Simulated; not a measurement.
# Nudged elastic band run: Mg6ClO6

Input:

```yaml
crystal:
  lattice:
    - [5.951011, 0.0, 0.0]
    - [2.975505, 5.153726, 0.0]
    - [0.0, 0.0, 18.073725]
  atoms:
    - { symbol: Mg, position: [0.0, 0.0, 0.0553289] }
    - { symbol: O, position: [0.3333333, 0.8333333, 0.1225395] }
    - { symbol: Mg, position: [0.0, 0.5, 0.0553289] }
    - { symbol: O, position: [0.3333333, 0.3333333, 0.1225395] }
    - { symbol: Mg, position: [0.5, 0.0, 0.0553289] }
    - { symbol: O, position: [0.8333333, 0.8333333, 0.1225395] }
    - { symbol: Mg, position: [0.5, 0.5, 0.0553289] }
    - { symbol: O, position: [0.8333333, 0.3333333, 0.1225395] }
    - { symbol: Mg, position: [0.67268249, 0.66010947, 0.20367156] }
    - { symbol: O, position: [1.00568182, 0.50679121, 0.25920764] }
    - { symbol: Mg, position: [0.67086625, 0.17082346, 0.20444541] }
    - { symbol: O, position: [1.00976828, -0.01299562, 0.25492836] }
    - { symbol: Mg, position: [0.16578739, 0.66455211, 0.19598962] }
    - { symbol: O, position: [0.48735499, 0.50891636, 0.25543004] }
    - { symbol: Mg, position: [0.15967131, 0.1743619, 0.20377971] }
    - { symbol: O, position: [0.49800897, -0.00046935, 0.26366772] }
    - { symbol: Mg, position: [0.34919811, 0.33943531, 0.33723157] }
    - { symbol: O, position: [0.68359375, 0.16510127, 0.39234199] }
    - { symbol: Mg, position: [0.32165632, 0.82602034, 0.32703619] }
    - { symbol: O, position: [0.63701837, 0.703745, 0.40621012] }
    - { symbol: Mg, position: [0.835827, 0.31926015, 0.44939341] }
    - { symbol: O, position: [0.2258054, 0.12803341, 0.41481256] }
    - { symbol: Mg, position: [0.84627214, 0.83671714, 0.3347102] }
    - { symbol: O, position: [0.1720416, 0.6696871, 0.39118671] }
    - { symbol: Cl, position: [0.45599766, 0.91032079, 0.46925331] }
    - { symbol: Cl, position: [0.78466795, 0.49249359, 0.5662752] }
basis:
  ecutwfc: 420.0
kpoints:
  mp_grid: { grid: [3, 3, 1] }
hamiltonian:
  xc: pbe
  pseudopotentials: { kind: paw, paw: { folder: soft_1 } }
scf:
  occupations: { method: fermi_dirac, width: 0.02 }
  lower_state_search: "off"
neb:
  images: 5
  f_tol: 0.05
  initial_path: idpp
  max_iterations: 57
  constraints: [{ sites: [0, 1, 2, 3, 4, 5, 6, 7] }]
  final_atoms:
    - { symbol: Mg, position: [0.0, 0.0, 0.05532894] }
    - { symbol: O, position: [0.33333333, 0.8333334, 0.12253949] }
    - { symbol: Mg, position: [1.0e-08, 0.50000004, 0.05532894] }
    - { symbol: O, position: [0.33333332, 0.33333336, 0.12253949] }
    - { symbol: Mg, position: [0.49999997, 0.0, 0.05532894] }
    - { symbol: O, position: [0.8333333, 0.8333334, 0.12253949] }
    - { symbol: Mg, position: [0.49999998, 0.50000004, 0.05532894] }
    - { symbol: O, position: [0.83333329, 0.33333336, 0.12253949] }
    - { symbol: Mg, position: [0.66749357, 0.66765998, 0.19795682] }
    - { symbol: O, position: [0.99698581, 0.497129, 0.25980554] }
    - { symbol: Mg, position: [0.66543835, 0.16568338, 0.19959105] }
    - { symbol: O, position: [1.0025045, 0.0027619, 0.25668886] }
    - { symbol: Mg, position: [0.16543834, 0.66568297, 0.19959147] }
    - { symbol: O, position: [0.50248957, 0.50275764, 0.25670676] }
    - { symbol: Mg, position: [0.16750005, 0.16766741, 0.19795118] }
    - { symbol: O, position: [0.49700374, -0.0028871, 0.25980273] }
    - { symbol: Mg, position: [0.34138676, 0.34180801, 0.34079912] }
    - { symbol: O, position: [0.67297383, 0.17330046, 0.38887952] }
    - { symbol: Mg, position: [0.32934256, 0.82969169, 0.33269299] }
    - { symbol: O, position: [0.66807131, 0.66848029, 0.39282108] }
    - { symbol: Mg, position: [0.82933757, 0.32969177, 0.33269327] }
    - { symbol: O, position: [0.16807171, 0.16850743, 0.39280022] }
    - { symbol: Mg, position: [0.84134248, 0.84175598, 0.34075737] }
    - { symbol: O, position: [0.17289865, 0.67338796, 0.38888045] }
    - { symbol: Cl, position: [0.65991552, 0.66061207, 0.48374208] }
    - { symbol: Cl, position: [0.15954929, 1.16026078, 0.48370801] }
  order_check: true
```

Command:

```bash
$ dft run input.yaml --threads 4 --pin off --max-ram 10240MiB --backend cpu --events-out ev --progress --plain --runs-dir out
```

Output, in part (warnings, iteration lines):

```
NEB end point (image 0): max|allowed force component| = 1.372e-2 eV/Å (the criterion of neb.relax_end_points is 1.000e-2)
NEB end point (image 6): max|allowed force component| = 1.699e-2 eV/Å (the criterion of neb.relax_end_points is 1.000e-2)
NEB iter   1: max|band force component| = 3.923e0 eV/Å  barrier→ = 3.1457 eV  barrier← = 3.0862 eV  Δτ_max = 0.1985 Å  (199 SCF iters)
NEB iter   2: max|band force component| = 2.513e0 eV/Å  barrier→ = 2.6563 eV  barrier← = 2.5968 eV  Δτ_max = 0.2000 Å  (93 SCF iters)
NEB iter   3: max|band force component| = 1.173e0 eV/Å  barrier→ = 2.2642 eV  barrier← = 2.2047 eV  Δτ_max = 0.1312 Å  (95 SCF iters)
NEB iter   4: max|band force component| = 6.052e-1 eV/Å  barrier→ = 2.2044 eV  barrier← = 2.1449 eV  CI = image 3  Δτ_max = 0.1946 Å  (82 SCF iters)
NEB iter   5: max|band force component| = 6.651e-1 eV/Å  barrier→ = 2.2898 eV  barrier← = 2.2304 eV  CI = image 3  Δτ_max = 0.0997 Å  (84 SCF iters)
NEB iter   6: max|band force component| = 5.578e-1 eV/Å  barrier→ = 2.3314 eV  barrier← = 2.2719 eV  CI = image 3  Δτ_max = 0.0995 Å  (71 SCF iters)
NEB iter   7: max|band force component| = 4.880e-1 eV/Å  barrier→ = 2.3337 eV  barrier← = 2.2742 eV  CI = image 3  Δτ_max = 0.1979 Å  (74 SCF iters)
NEB iter   8: max|band force component| = 4.160e-1 eV/Å  barrier→ = 2.2800 eV  barrier← = 2.2205 eV  CI = image 3  Δτ_max = 0.1981 Å  (85 SCF iters)
[... lines left out ...]
NEB iter  55: max|band force component| = 4.369e-1 eV/Å  barrier→ = 1.5619 eV  barrier← = 1.5025 eV  CI = image 3  Δτ_max = 0.1014 Å  (72 SCF iters)
```

The run was cut off at its time limit. The band didn't meet its force threshold, so its energies are provisional: the largest band force was still 0.44 eV/Å, and over the last iterations the top moved between 1.52 and 1.56 eV. Neighbouring images lie up to 3.0 Å apart, so the band is torn or far too coarse. Limits of this set-up: coarse k mesh, thin slab, slab without dipole correction, no dispersion correction for a molecule that may bind weakly.

Final band (atoms are numbered from 1 in the order of the input):

```
image  path coordinate (Å)  energy (eV)  Mg21–Cl26 (Å)  O22–Cl25 (Å)  Mg9–Mg21 (Å)
    0                 0.00         0.00           2.30          1.66          4.78
    1                 2.92         1.39           5.15          1.90          3.04
    2                 5.84         0.47           4.89          1.61          2.96
    3                 8.72         1.56           5.02          2.71          2.95
    4                11.70         0.15           4.67          2.81          2.94
    5                14.67         0.66           3.41          3.34          2.90
    6                17.64         0.06           3.22          3.40          2.99
```

Run time: 74 min on 4 threads of Intel(R) Xeon(R) Platinum 8259CL CPU @ 2.50GHz (Skylake/Cascade Lake) (shared host), peak memory 3.6 GiB.
